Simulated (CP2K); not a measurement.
# singlet CH6FNO2Si+ in CP2K

Aim: energy and forces of CH6FNO2Si+.

The calculation is run with CP2K 2026.2.

5 further runs of the same task are left out: 3 that didn't finish, 2 set aside as unsound or not needed.

**1. Starting point**

CH6FNO2Si+ has 12 atoms, charge +1, and is taken as a singlet. SMILES of the parent species: `CO[Si](N)(O)F`. The shape comes from a force field and isn't a relaxed structure. This is one conformer, not always the lowest. That shape belongs to the parent species and isn't relaxed for this state.

Bond lengths: C1–O2 1.369 Å, O2–Si3 1.654 Å, Si3–N4 1.695 Å, Si3–O5 1.603 Å, Si3–F6 1.607 Å, C1–H7 1.115 Å, C1–H8 1.090 Å, C1–H9 1.147 Å, N4–H10 0.953 Å, N4–H11 1.081 Å, O5–H12 0.929 Å. Some angles: C1–O2–Si3 118.7°, O2–Si3–N4 104.9°, O2–Si3–O5 114.9°, O2–Si3–F6 110.0°, N4–Si3–O5 108.3°, N4–Si3–F6 106.5°, O5–Si3–F6 111.7°, O2–C1–H7 114.6°, O2–C1–H8 112.6°, O2–C1–H9 112.4°.

**2. The input as written**

Contents of calc.inp:

```
&FORCE_EVAL
   METHOD QUICKSTEP
   &DFT
      CHARGE 1
      &QS
         METHOD AM1
         EPS_DEFAULT 1.0E-10
         &SE
            &COULOMB
               CUTOFF [angstrom] 50
               RC_RANGE [angstrom] 0
            &END COULOMB
            &EXCHANGE
               CUTOFF [angstrom] 50
               RC_RANGE [angstrom] 0
            &END EXCHANGE
         &END SE
      &END QS
      # cluster boundary conditions
      &POISSON
         PERIODIC NONE
         POISSON_SOLVER ANALYTIC
      &END POISSON
      # self-consistent field
      &SCF
         SCF_GUESS ATOMIC
         EPS_SCF 1.0E-06
         MAX_SCF 80
         ADDED_MOS 4
         &DIAGONALIZATION
            ALGORITHM STANDARD
         &END DIAGONALIZATION
         &MIXING
            METHOD DIRECT_P_MIXING
            ALPHA 0.4
         &END MIXING
      &END SCF
      # extra output
      &PRINT
         &MOMENTS
            PERIODIC F
            REFERENCE COM
            MAX_MOMENT 1
         &END MOMENTS
         &MO ON
            ENERGIES T
            OCCUPATION_NUMBERS T
            NDIGITS 6
            &EACH
               QS_SCF 0
            &END EACH
            ADD_LAST NUMERIC
         &END MO
         &HIRSHFELD OFF
         &END HIRSHFELD
      &END PRINT
   &END DFT
   &SUBSYS
      &CELL
         ABC 11 12.6 12.1
         PERIODIC NONE
      &END CELL
      &COORD
         C     -0.014000     1.552800     1.134400
         O      0.204700     0.216900     0.929800
         Si     0.047500    -0.389300    -0.600600
         N      0.574700    -1.996900    -0.489300
         O     -1.448400    -0.389700    -1.176500
         F      1.065200     0.357100    -1.594600
         H      0.656700     2.227900     0.553600
         H      0.117500     1.844000     2.177000
         H     -1.095100     1.859200     0.905200
         H      1.491500    -2.034300    -0.231200
         H      0.015900    -2.374800     0.354800
         H     -1.539200    -0.928000    -1.928700
      &END COORD
      &TOPOLOGY
         &CENTER_COORDINATES
         &END CENTER_COORDINATES
      &END TOPOLOGY
   &END SUBSYS
   &PRINT
      &FORCES ON
      &END FORCES
   &END PRINT
&END FORCE_EVAL
&GLOBAL
   PROJECT calc
   RUN_TYPE ENERGY_FORCE
   PRINT_LEVEL MEDIUM
&END GLOBAL
```

The run is started by

```bash
OMP_NUM_THREADS=1 cp2k.psmp calc.inp > calc.out
```

The program printed:

```text
CP2K| version string:                                       CP2K version 2026.2
 CP2K| Input file name                                                  calc.inp

 GLOBAL| Basis set file name                                           BASIS_SET
 GLOBAL| Potential file name                                           POTENTIAL
 GLOBAL| Coordinate file name                                      __STD_INPUT__
 GLOBAL| Method name                                                        CP2K
 GLOBAL| Project name                                                       calc
 GLOBAL| Run type                                                   ENERGY_FORCE
 GLOBAL| FFT library                                                       FFTW3
 GLOBAL| Diagonalization library                                       ScaLAPACK
 GLOBAL| Global print level                                               MEDIUM
 GLOBAL| Total number of message passing processes                             1
 GLOBAL| Number of threads for this process                                    1
 GLOBAL| CPU model name                                                  UNKNOWN

 CELL| Volume [angstrom^3]:                                          1677.060000
 CELL| Vector a [angstrom]:      11.000     0.000     0.000   |a| =    11.000000
 CELL| Vector b [angstrom]:       0.000    12.600     0.000   |b| =    12.600000
 CELL| Vector c [angstrom]:       0.000     0.000    12.100   |c| =    12.100000
 CELL| Angle (b,c), alpha [degree]:                                    90.000000
 CELL| Angle (a,c), beta  [degree]:                                    90.000000
 CELL| Angle (a,b), gamma [degree]:                                    90.000000
 CELL| Numerically orthorhombic:                                             YES
 CELL| Periodicity                                                          NONE

 GENERATE|  Preliminary Number of Bonds generated:                             0
 GENERATE|  Achieved consistency in connectivity generation.

                                   2008 - 2015

 SEMIEMPIRICAL|                             Coulomb Integral cutoff/taper values
 SEMIEMPIRICAL| Cutoff [a.u.]                                             94.486
 SEMIEMPIRICAL| Taper  [a.u.]                                             94.486
 SEMIEMPIRICAL| Range  [a.u.]                                              0.000

 SEMIEMPIRICAL|                            Exchange Integral cutoff/taper values
 SEMIEMPIRICAL| Cutoff [a.u.]                                             94.486
 SEMIEMPIRICAL| Taper  [a.u.]                                             94.486
 SEMIEMPIRICAL| Range  [a.u.]                                              0.000

 *******************************************************************************
 *   ___                                                                       *
 *  /   \                                                                      *
 * [ABORT]                                                                     *
 *  \___/            Use the LSD option for an odd number of electrons         *
 *    |                                                                        *
 *  O/|                                                                        *
 * /| |                                                                        *
 * / \                                                   qs_environment.F:2033 *
 *******************************************************************************

 ===== Routine Calling Stack =====

            2 qs_init_subsys
            1 CP2K

Program received signal SIGABRT: Process abort signal.

Backtrace for this error:
#0  0x4d55597ef957 in ???
#1  0x4d557a0a4cac in __pthread_kill_implementation
#2  0x4d557a04bfb7 in raise
#3  0x4d557a035d37 in abort
#4  0x4d5559ec2d83 in ???
#5  0x4d5559ec4297 in ???
#6  0x4d5559ec4497 in ???
#7  0x4d5559a92323 in ???
#8  0x4d5559a95af3 in ???
#9  0x4d555989546f in ???
#10  0x4d555a176783 in ???
#11  0x4d555a179d0b in ???
#12  0x4d5559890db3 in ???
#13  0x4d555988ef13 in ???
#14  0x4d557a036573 in __libc_start_call_main
#15  0x4d557a036657 in __libc_start_main_impl
#16  0x4d555988f06f in ???
#17  0xffffffffffffffff in ???
```

It took 0.18 s on 1 thread of Arm Neoverse V2, shared host.

**3. Reading the log**

The program stopped with an error.

The log says `\___/            Use the LSD option for an odd number of electrons`. The fault: the electron count doesn't fit the spin or reference typed: an even count needs an odd multiplicity, an odd count an even one. 
